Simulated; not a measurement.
# Be3CdS2: a trial structure relaxed, part 2 of 2

Aim: relax a trial structure of Be3CdS2 and see where it ends.

DFT PBE, scalar-relativistic, plane waves, PAW.

## 4. Final relaxation

The end of the coarse run is made exact in the group found at a tolerance of 0.06 Å and reduced to its primitive cell.

Contents of input.yaml:

```yaml
crystal:
  lattice:
    - [4.9105921822, 0.0, 0.0]
    - [0.0, 4.9105921822, 0.0]
    - [0.0, 0.0, 6.7085036255]
  atoms:
    - { symbol: Be, position: [0.0, 0.0, 0.8491495623] }
    - { symbol: Be, position: [0.0, 0.0, 0.1508504377] }
    - { symbol: Be, position: [0.5, 0.5, 0.0] }
    - { symbol: Cd, position: [0.0, 0.0, 0.5] }
    - { symbol: S, position: [0.0, 0.5, 0.5] }
    - { symbol: S, position: [0.5, 0.0, 0.5] }
basis:
  ecutwfc: 420
kpoints:
  mp_grid: { grid: [8, 8, 6] }
hamiltonian:
  xc: pbe
scf:
  occupations: { method: gaussian, width: 0.1 }
output:
  forces: true
  stress: true
  eigenvalues: true
  write_density: true
  write_potential: true
  elf: true
  volumetric_format: npy
relax:
  adjacent_minimum: "off"
  f_tol: 0.01
  max_steps: 80
  cell: { stress_tol: 0.05 }
```

The run is started by

```bash
dft run input.yaml --threads 1 --pin off --max-ram 2560MiB --backend cpu --events-out ev --progress --plain --runs-dir out
```

Standard output (excerpt; [...] marks lines left out):

```text
Warning: RAYON_NUM_THREADS=1 ignored (pool sized by the plan → 1); use --threads N
[...]
Pseudopotentials: kind: paw
Pseudopotential: Be, paw, valence charge 2, recommended cutoff 420 eV (normal), Be.paw
Pseudopotential: Cd, paw, valence charge 20, recommended cutoff 420 eV (normal), Cd.paw
Pseudopotential: S, paw, valence charge 6, recommended cutoff 420 eV (normal), S.paw
Functional definition: PBE
[...]
Crystal: 6 atoms, lattice volume = 161.768 Å³
Basis set: ecut = 420 eV, 3187 PW (Γ), exchange–correlation on 72×72×90 points (8 copies of the dense FFT grid, shifted against one another)
Bands: 25, of which v1, the nominal top of the filled ones, is band 19 counted from 1 (18 counted from 0)
Symmetry: 16 space group operations
Space group: P4/mmm (ITA 123), of the structure as read, at distance tolerance 5.4e-5 Å
k-points: 60 of 384
[...]
        0.000000       0.002420       0.000000
        0.000000       0.000000       0.001783
  P = ⅓ Tr σ = 0.0022 GPa (0.022 kbar)
--- Band table (eV; the first three rows and the last of 60) ---
[... band rows left out ...]
[...]
--- Relaxed structure (3 steps of the walk, 3 accepted, 1 SCFs on fresh bases) ---
  F+E_penalty+E_count = -10327.62622919 eV   max|allowed force component| = 9.241e-4 eV/Å   (the final SCF, on the basis selected at the relaxed cell)
  cell:  # Å, volume = 162.4914 Å³
    - [4.909438256738902, 0.0, 0.0]
    - [0.0, 4.909438256738902, 0.0]
    - [0.0, 0.0, 6.741658961090602]
  atoms:
    - { symbol: Be, position: [-5.068458710871802e-36, 3.4731948447335076e-36, 0.8492646655125654] }
    - { symbol: Be, position: [-1.4887799532028668e-35, 3.469604154525869e-36, 0.1507353344874346] }
    - { symbol: Be, position: [0.5, 0.5, 2.6936016162240563e-21] }
    - { symbol: Cd, position: [-1.4107422860235116e-36, -1.9888434094533952e-37, 0.5] }
    - { symbol: S, position: [1.201125771013118e-35, 0.5, 0.5] }
    - { symbol: S, position: [0.5, 5.924439359815085e-36, 0.5] }
```

It took 48 s on 1 thread of Intel Xeon at 2.70GHz, shared host; peak memory 0.55 GiB.

The steps of the relaxation:

| step | energy from step 1 (eV/cell) | largest force component (eV/Å) | pressure (GPa) | volume (Å³) |
| --- | --- | --- | --- | --- |
| 1 | 0.0000 | 0.0009 | 0.14 | 161.77 |
| 2 | -0.0010 | 0.0025 | 0.03 | 162.33 |
| 3 | -0.0011 | 0.0009 | 0.00 | 162.49 |
| 4 | -0.0011 | 0.0009 | 0.00 | 162.49 |

Step 1 is the start. Step 4 repeats the geometry before it on a plane-wave basis chosen anew for that cell, so its energy need not be comparable with the rows above.

|  | before | after | change |
| --- | --- | --- | --- |
| a (Å) | 4.911 | 4.909 | 0.0 % |
| b (Å) | 4.911 | 4.909 | 0.0 % |
| c (Å) | 6.709 | 6.742 | +0.5 % |
| volume (Å³/atom) | 26.96 | 27.08 | +0.4 % |
| shortest distance (Å) | 2.024 | 2.032 | +0.4 % |
| space group (0.01 Å) | P4/mmm | P4/mmm | same |

Forces and stress were held to the start's 16 operations: a distortion of lower symmetry was not tested.

Density in a lattice plane of the grid's cell (edges 4.91 and 6.74 Å, at 0.000 of the third edge), which holds Be and Cd and S.

Ten even steps from '0' (0.01 e/Å³) to '9' (26.53 e/Å³):
```
000000000000000000
000000000000000000
000000000000000000
000000000000000000
000000000000000000
000000000000000000
000000000000000000
110000000000000001
641000000000000014
972000000000000027
641000000000000014
110000000000000001
000000000000000000
000000000000000000
000000000000000000
000000000000000000
000000000000000000
000000000000000000
000000000000000000
000000000000000000
```
Columns run along the first of these edges and rows up along the second, over one cell in 18 and 20 even steps from the bottom left corner. Atoms in the plane (fractional): Be at (1.00, 0.85), Be at (1.00, 0.15), Cd at (1.00, 0.50), S at (0.50, 0.50).

ELF in the same plane.

Values, 12 rows by 8 columns:
```
0.80 0.85 0.56 0.08 0.03 0.08 0.56 0.85
0.00 0.12 0.28 0.06 0.04 0.06 0.28 0.12
0.80 0.70 0.29 0.20 0.31 0.20 0.29 0.70
0.34 0.32 0.28 0.65 0.80 0.65 0.28 0.32
0.52 0.34 0.30 0.82 0.74 0.82 0.30 0.34
0.92 0.48 0.31 0.69 0.01 0.69 0.31 0.48
0.52 0.34 0.30 0.82 0.74 0.82 0.30 0.34
0.34 0.32 0.28 0.65 0.80 0.65 0.28 0.32
0.80 0.70 0.29 0.20 0.31 0.20 0.29 0.70
0.00 0.12 0.28 0.06 0.04 0.06 0.28 0.12
0.80 0.85 0.56 0.08 0.03 0.08 0.56 0.85
0.99 0.98 0.73 0.11 0.04 0.11 0.73 0.98
```
Columns run along the first of these edges and rows up along the second, over one cell in 8 and 12 even steps from the bottom left corner. Atoms in the plane (fractional): Be at (1.00, 0.85), Be at (1.00, 0.15), Cd at (1.00, 0.50), S at (0.50, 0.50).

Both are smooth fields of the valence electrons: close to the nuclei they are not physical.

The highest ELF values outside the cores: 1.00 on the Be–Be line, 1.0 Å from Be; 0.99 in the shell around Be, 0.9 Å from Be; 0.90 beside S, off the lines to its neighbours, 0.8 Å from S.

## 5. Summary of results

What follows sums up all 2 parts. Changes of volume or cell count from the first structure of part 1.

| quantity | value |
| --- | --- |
| symmetry at the end (tolerance 0.05 Å) | space group P4/mmm (No. 123) |
| conventional cell | a = 4.909 Å, b = 4.909 Å, c = 6.742 Å, α = 90.00°, β = 90.00°, γ = 90.00° |
| volume | 27.08 Å³/atom |
| energy over the elements | +1.54 eV/atom |
| gap on the mesh | none (metal) |

The space group P4/mmm (No. 123) is kept, and the volume per atom shrinks by 11.1 % from the first guess. With a positive formation energy it can't be a ground state. No finished test with a distortion of lower symmetry is shown, so the end may be a saddle point. The final runs have no spin polarisation, so no magnetic state was tried and one may lie lower.
